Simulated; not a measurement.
# A Zn vacancy in chalcopyrite ZnSiP2, 63 atoms, charge −2

How high is the barrier for this jump? The start is relaxed, a band joins it to the far end, and PBEsol and HSE06 are the levels used.

Method: density functional theory, PAW datasets, plane waves.

## 1. The starting cell

63 atoms (15 Zn, 16 Si, 32 P); a = 10.705 Å, b = 10.705 Å, c = 10.445 Å, α = 90.00°, β = 90.00°, γ = 90.00°. All atoms were shaken off their sites by about 0.02 Å along each axis. Defect site 1: (0.500, 0.250, 0.250).

Plan of the steps: (2) PBEsol relaxation at the single k point (¼, ¼, ¼), on 1 × NVIDIA GB200 with 8 threads of Arm Neoverse-V2; (3) HSE06 single point at the single k point (¼, ¼, ¼), on 1 × NVIDIA GB200 with 8 threads of Arm Neoverse-V2; (4) PBEsol band at the single k point (¼, ¼, ¼), on 1 × NVIDIA GB200 with 8 threads of Arm Neoverse-V2; (5) HSE06 single point at the single k point (¼, ¼, ¼), on 1 × NVIDIA GB200 with 8 threads of Arm Neoverse-V2.

## 2. PBEsol relaxation in the fixed cell

in.yaml reads:

```yaml
crystal:
  lattice:
    - [10.704629, -0.000052, -0.000014]
    - [-0.000052, 10.704629, -0.000014]
    - [-0.000013, -0.000013, 10.445182]
  atoms:
    - { symbol: Zn, position: [0.001553, 0.999404, 0.999961] }
    - { symbol: Zn, position: [0.000349, 0.501593, 0.000323] }
    - { symbol: Zn, position: [0.499950, 0.999116, 0.003350] }
    - { symbol: Zn, position: [0.496932, 0.497530, 0.999333] }
    - { symbol: Zn, position: [0.001879, 0.249150, 0.248436] }
    - { symbol: Zn, position: [0.999774, 0.750297, 0.247967] }
    - { symbol: Zn, position: [0.498902, 0.751592, 0.247289] }
    - { symbol: Zn, position: [0.248122, 0.998127, 0.749722] }
    - { symbol: Zn, position: [0.250002, 0.501437, 0.752225] }
    - { symbol: Zn, position: [0.748699, 0.996074, 0.748865] }
    - { symbol: Zn, position: [0.751495, 0.501754, 0.753482] }
    - { symbol: Zn, position: [0.251194, 0.253131, 0.503540] }
    - { symbol: Zn, position: [0.250226, 0.748668, 0.504194] }
    - { symbol: Zn, position: [0.749133, 0.249498, 0.497888] }
    - { symbol: Zn, position: [0.751548, 0.749613, 0.497666] }
    - { symbol: Si, position: [0.998712, 0.001526, 0.497106] }
    - { symbol: Si, position: [0.999570, 0.501263, 0.498535] }
    - { symbol: Si, position: [0.500064, 0.999246, 0.499451] }
    - { symbol: Si, position: [0.500578, 0.496893, 0.497787] }
    - { symbol: Si, position: [0.250208, 0.998906, 0.250912] }
    - { symbol: Si, position: [0.247984, 0.498489, 0.249725] }
    - { symbol: Si, position: [0.747974, 0.000848, 0.249276] }
    - { symbol: Si, position: [0.746859, 0.496659, 0.249898] }
    - { symbol: Si, position: [0.247551, 0.249019, 0.999484] }
    - { symbol: Si, position: [0.250937, 0.748309, 0.998936] }
    - { symbol: Si, position: [0.751931, 0.250114, 0.002683] }
    - { symbol: Si, position: [0.749724, 0.749263, 0.998496] }
    - { symbol: Si, position: [0.997623, 0.248038, 0.751762] }
    - { symbol: Si, position: [0.996103, 0.750187, 0.751617] }
    - { symbol: Si, position: [0.499170, 0.249992, 0.751596] }
    - { symbol: Si, position: [0.494966, 0.750765, 0.753324] }
    - { symbol: P, position: [0.131572, 0.125070, 0.123030] }
    - { symbol: P, position: [0.130568, 0.622951, 0.126308] }
    - { symbol: P, position: [0.631899, 0.126530, 0.124156] }
    - { symbol: P, position: [0.633337, 0.622168, 0.125285] }
    - { symbol: P, position: [0.119992, 0.124618, 0.627086] }
    - { symbol: P, position: [0.115742, 0.628647, 0.624247] }
    - { symbol: P, position: [0.619258, 0.123879, 0.623242] }
    - { symbol: P, position: [0.614908, 0.621067, 0.626278] }
    - { symbol: P, position: [0.371408, 0.372841, 0.123208] }
    - { symbol: P, position: [0.365363, 0.878882, 0.125902] }
    - { symbol: P, position: [0.868411, 0.377006, 0.122593] }
    - { symbol: P, position: [0.868641, 0.877409, 0.121575] }
    - { symbol: P, position: [0.376311, 0.118776, 0.376612] }
    - { symbol: P, position: [0.373161, 0.616782, 0.374106] }
    - { symbol: P, position: [0.873604, 0.119421, 0.377058] }
    - { symbol: P, position: [0.875072, 0.621177, 0.374900] }
    - { symbol: P, position: [0.127359, 0.382587, 0.372629] }
    - { symbol: P, position: [0.124584, 0.887619, 0.373203] }
    - { symbol: P, position: [0.625506, 0.382102, 0.374703] }
    - { symbol: P, position: [0.625963, 0.880584, 0.375514] }
    - { symbol: P, position: [0.125237, 0.365881, 0.872898] }
    - { symbol: P, position: [0.125769, 0.870865, 0.872667] }
    - { symbol: P, position: [0.624917, 0.365384, 0.873721] }
    - { symbol: P, position: [0.624835, 0.868838, 0.872594] }
    - { symbol: P, position: [0.383634, 0.372336, 0.622734] }
    - { symbol: P, position: [0.378435, 0.873170, 0.626547] }
    - { symbol: P, position: [0.881876, 0.376340, 0.625212] }
    - { symbol: P, position: [0.880659, 0.875146, 0.624782] }
    - { symbol: P, position: [0.375772, 0.131424, 0.877120] }
    - { symbol: P, position: [0.373694, 0.629929, 0.875086] }
    - { symbol: P, position: [0.875273, 0.134512, 0.872537] }
    - { symbol: P, position: [0.873891, 0.632272, 0.874694] }
  symmetry: { detect: false }
kpoints:
  mp_grid: { grid: [1, 1, 1], shift: [0.25, 0.25, 0.25] }
hamiltonian:
  xc: pbesol
total_charge: -2
scf:
  occupations: { method: fermi_dirac, width: 0.01 }
relax:
  f_tol: 0.03
  max_steps: 80
  escape_saddle: false
  adjacent_minimum: "off"
output:
  forces: true
  eigenvalues: true
  populations: true
  charged_corrections: { epsilon: 11 }
```

Run with:

```
$ dft run in.yaml --threads 8 --pin off --max-ram 118750MiB --runs-dir r --events-out ev --progress --plain --backend cuda --devices 0, --max-vram 170GiB
```

The log of this run was not kept. Its report gave:

| item | value |
| --- | --- |
| plane waves | 23319 |
| k points | 1 |
| bands | 266 |
| electrons | 406 |
| SCF iterations of the last step | 7 |
| free energy (eV) | -82842.6191 |
| E at zero smearing (eV) | -82842.6191 |
| Fermi energy (eV) | 7.521 |
| largest force (eV/Å) | 0.019 on atom 20 |
| monopole term (eV) | 0.699 |

It took 3 s on 1 × NVIDIA GB200 with 8 threads of Arm Neoverse-V2, shared host; peak host memory 1.9 GiB.

The walk:

| accepted step | energy change (eV) | largest force component (eV/Å) | SCF cycles |
| --- | --- | --- | --- |
| 1 | 0.000 | 1.251 | 8 |
| 2 | -0.848 | 0.466 | 6 |
| 3 | -0.982 | 0.080 | 6 |
| 4 | -0.988 | 0.015 | 7 |

Largest shifts, less the median shift:

| atom | shift (Å) | dx | dy | dz |
| --- | --- | --- | --- | --- |
| P50 | 0.278 | -0.172 | -0.120 | -0.182 |
| P34 | 0.197 | -0.044 | 0.128 | 0.143 |
| P44 | 0.193 | 0.114 | 0.068 | -0.141 |
| P40 | 0.191 | 0.040 | -0.092 | 0.163 |
| Zn12 | 0.138 | 0.054 | -0.071 | -0.105 |
| Zn3 | 0.121 | 0.044 | 0.099 | 0.053 |
| Zn14 | 0.115 | -0.084 | 0.041 | -0.066 |
| Si24 | 0.114 | 0.065 | 0.073 | 0.058 |

The shell about the vacant site (Å):

| atom | before (Å) | after (Å) | own shift (Å) |
| --- | --- | --- | --- |
| P50 | 2.345 | 2.074 | 0.278 |
| P40 | 2.319 | 2.153 | 0.192 |
| P34 | 2.338 | 2.157 | 0.200 |
| P44 | 2.340 | 2.159 | 0.190 |
| Zn14 | 3.717 | 3.610 | 0.116 |
| Zn3 | 3.722 | 3.612 | 0.121 |
| Zn4 | 3.725 | 3.638 | 0.092 |
| Zn12 | 3.756 | 3.648 | 0.134 |

At the single k point (¼, ¼, ¼) the filled levels end at 6.715 eV and the empty ones begin at 8.329 eV, a spacing of 1.61 eV.

## 3. HSE06 on the final geometry

in.yaml reads:

```yaml
crystal:
  lattice:
    - [10.704629, -0.000052, -0.000014]
    - [-0.000052, 10.704629, -0.000014]
    - [-0.000013, -0.000013, 10.445182]
  atoms:
    - { symbol: Zn, position: [0.000093, 0.001368, 0.001116] }
    - { symbol: Zn, position: [0.999111, 0.499920, 0.000465] }
    - { symbol: Zn, position: [0.503792, 0.008391, 0.008658] }
    - { symbol: Zn, position: [0.495698, 0.493329, 0.006919] }
    - { symbol: Zn, position: [0.999879, 0.249312, 0.250516] }
    - { symbol: Zn, position: [0.999317, 0.749049, 0.250725] }
    - { symbol: Zn, position: [0.499777, 0.749261, 0.250361] }
    - { symbol: Zn, position: [0.251264, 0.001543, 0.751246] }
    - { symbol: Zn, position: [0.251041, 0.498749, 0.750483] }
    - { symbol: Zn, position: [0.748268, 0.000281, 0.750369] }
    - { symbol: Zn, position: [0.748741, 0.498036, 0.749449] }
    - { symbol: Zn, position: [0.255952, 0.246587, 0.493697] }
    - { symbol: Zn, position: [0.249876, 0.749770, 0.500882] }
    - { symbol: Zn, position: [0.740986, 0.253421, 0.491793] }
    - { symbol: Zn, position: [0.748406, 0.749511, 0.499876] }
    - { symbol: Si, position: [0.000024, 0.000606, 0.499178] }
    - { symbol: Si, position: [0.999266, 0.499210, 0.498290] }
    - { symbol: Si, position: [0.495562, 0.002181, 0.495258] }
    - { symbol: Si, position: [0.504188, 0.496003, 0.493031] }
    - { symbol: Si, position: [0.253874, 0.004390, 0.255267] }
    - { symbol: Si, position: [0.252810, 0.497634, 0.245337] }
    - { symbol: Si, position: [0.746956, 0.003507, 0.245269] }
    - { symbol: Si, position: [0.744786, 0.494853, 0.253076] }
    - { symbol: Si, position: [0.253320, 0.255875, 0.005263] }
    - { symbol: Si, position: [0.251351, 0.751100, 0.000811] }
    - { symbol: Si, position: [0.749001, 0.245967, 0.003174] }
    - { symbol: Si, position: [0.749520, 0.749988, 0.000295] }
    - { symbol: Si, position: [0.000000, 0.250911, 0.747086] }
    - { symbol: Si, position: [0.999952, 0.750520, 0.749643] }
    - { symbol: Si, position: [0.499983, 0.250376, 0.749467] }
    - { symbol: Si, position: [0.500376, 0.749937, 0.751260] }
    - { symbol: P, position: [0.133966, 0.125119, 0.125520] }
    - { symbol: P, position: [0.132234, 0.625616, 0.124472] }
    - { symbol: P, position: [0.627482, 0.138579, 0.138039] }
    - { symbol: P, position: [0.632152, 0.623276, 0.124728] }
    - { symbol: P, position: [0.119304, 0.125410, 0.622577] }
    - { symbol: P, position: [0.116542, 0.623411, 0.624989] }
    - { symbol: P, position: [0.615781, 0.123795, 0.623119] }
    - { symbol: P, position: [0.615814, 0.623253, 0.623939] }
    - { symbol: P, position: [0.374846, 0.364266, 0.138993] }
    - { symbol: P, position: [0.367507, 0.876842, 0.126009] }
    - { symbol: P, position: [0.866901, 0.374635, 0.125003] }
    - { symbol: P, position: [0.867227, 0.874414, 0.125136] }
    - { symbol: P, position: [0.386668, 0.125153, 0.363365] }
    - { symbol: P, position: [0.373611, 0.616612, 0.374762] }
    - { symbol: P, position: [0.872685, 0.116875, 0.374566] }
    - { symbol: P, position: [0.872563, 0.615765, 0.373571] }
    - { symbol: P, position: [0.126051, 0.382772, 0.373964] }
    - { symbol: P, position: [0.124704, 0.882381, 0.374580] }
    - { symbol: P, position: [0.609098, 0.370935, 0.357466] }
    - { symbol: P, position: [0.624923, 0.883222, 0.374156] }
    - { symbol: P, position: [0.124128, 0.366884, 0.874803] }
    - { symbol: P, position: [0.124816, 0.867839, 0.874904] }
    - { symbol: P, position: [0.624764, 0.366100, 0.876574] }
    - { symbol: P, position: [0.622675, 0.869521, 0.877987] }
    - { symbol: P, position: [0.383297, 0.375390, 0.622896] }
    - { symbol: P, position: [0.382692, 0.874841, 0.625639] }
    - { symbol: P, position: [0.879176, 0.372908, 0.620725] }
    - { symbol: P, position: [0.881691, 0.875137, 0.624693] }
    - { symbol: P, position: [0.374854, 0.134441, 0.877345] }
    - { symbol: P, position: [0.375793, 0.630766, 0.877032] }
    - { symbol: P, position: [0.875435, 0.132730, 0.873468] }
    - { symbol: P, position: [0.873812, 0.632239, 0.873776] }
  symmetry: { detect: false }
kpoints:
  mp_grid: { grid: [1, 1, 1], shift: [0.25, 0.25, 0.25] }
hamiltonian:
  xc: hse06
total_charge: -2
scf:
  occupations: { method: fermi_dirac, width: 0.01 }
output:
  forces: true
  eigenvalues: true
  populations: true
  charged_corrections: { epsilon: 11 }
  eigenstates: { kpoints: [[0.25, 0.25, 0.25]], e_range: [-6.0, 6.0], localisation: true }
```

Run with:

```
$ dft run in.yaml --threads 8 --pin off --max-ram 118750MiB --runs-dir r --events-out ev --progress --plain --backend cuda --devices 0, --max-vram 170GiB
```

From the report of the run (the log itself wasn't saved):

| item | value |
| --- | --- |
| plane waves | 23319 |
| k points | 1 |
| bands | 266 |
| electrons | 406 |
| SCF iterations | 25 |
| outer exchange loops | 3 |
| free energy (eV) | -84168.7821 |
| E at zero smearing (eV) | -84168.7821 |
| Fermi energy (eV) | 7.560 |
| largest force (eV/Å) | 0.355 on atom 58 |
| monopole term (eV) | 0.699 |

Wall time 16 s (1 × NVIDIA GB200 with 8 threads of Arm Neoverse-V2, shared host); peak host memory 3.6 GiB.

Top filled level 6.356 eV, lowest empty level 8.770 eV: 2.41 eV apart at the single k point (¼, ¼, ¼).

Frontier states and how far they spread:

| level (eV) | spin | filling | atoms sharing it | main element | its share | largest atom |
| --- | --- | --- | --- | --- | --- | --- |
| -0.42 | both | 2.00 | 40.7 | P | 0.71 | – |
| -0.33 | both | 2.00 | 44.9 | P | 0.72 | – |
| -0.15 | both | 2.00 | 17.5 | P | 0.74 | P34 (0.16) |
| 0.00 | both | 2.00 | 12.6 | P | 0.75 | P44 (0.22) |
| 2.41 | both | 0.00 | 59.4 | P | 0.47 | – |
| 2.42 | both | 0.00 | 59.7 | P | 0.44 | – |
| 2.46 | both | 0.00 | 58.1 | P | 0.45 | – |
| 2.84 | both | 0.00 | 56.3 | P | 0.47 | – |

The largest force by HSE06 is 0.35 eV/Å, on P58: the geometry is not this level's minimum.

(Part 1 of 2 ends here.)
